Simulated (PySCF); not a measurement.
**[La(NH3)]3+: other spin states and a change of surroundings**

Program: PySCF 2.14.0. Level of theory: PBE, La lcecp-1-SVP with ECP46, N def2-SVP, H def2-SVP; scalar-relativistic core potentials, no spin–orbit coupling. These are calculated values, not measurements.

## (1) Where the work starts

5 atoms, charge 3, spin multiplicity 1.

Bond lengths: La1–N2 2.486 Å, N2–H3 1.054 Å, N2–H4 1.054 Å, N2–H5 1.054 Å. Angles: La1–N2–H3 115.9°, La1–N2–H4 115.9°, La1–N2–H5 115.9°, H3–N2–H4 102.4°, H3–N2–H5 102.4°, H4–N2–H5 102.4°.

As a file:

```xyz
5

La    0.00000    0.00000   -0.22372
N     0.00000    0.00000    2.26218
H     0.94882    0.00004    2.72218
H    -0.47444    0.82168    2.72218
H    -0.47438   -0.82172    2.72218
```

Formal oxidation states: La +3. The 4f shell is empty and lies in the core potential. An earlier session relaxed this geometry at PBE, La lcecp-1-SVP with ECP46, N def2-SVP, H def2-SVP (singlet, point group C3v).

Its energy there is -86.784502 Eh.

## (2) Multiplicity 3 at the relaxed geometry

Input file run.py (the lines that set the calculation):

```python
mol = gto.M(atom='''
La     0.00000     0.00000    -0.22372
N      0.00000     0.00000     2.26218
H      0.94882     0.00004     2.72218
H     -0.47444     0.82168     2.72218
H     -0.47438    -0.82172     2.72218''',
    basis={'La': 'lcecp-1-SVP', 'N': 'def2-SVP', 'H': 'def2-SVP'},
    ecp={'La': 'lcecp-1-SVP'},
    charge=3, spin=2)
mf = dft.UKS(mol, xc='PBE')
mf.grids.atom_grid = (50, 194)  # f atoms: unpruned, at least (60, 302)
mf = mf.density_fit()  # fitting sets: La AutoAux, N def2-universal-JKFIT, H def2-universal-JKFIT
mf.conv_tol = 1e-08; mf.max_cycle = 55
mf.kernel(dm0)  # dm0: free metal ions and neutral atoms
```

Launch:

```console
$ OMP_NUM_THREADS=2 python run.py
```

**Question.** How long does this run take on 2 threads of Arm Neoverse V1, shared host?

About 2.4 s.
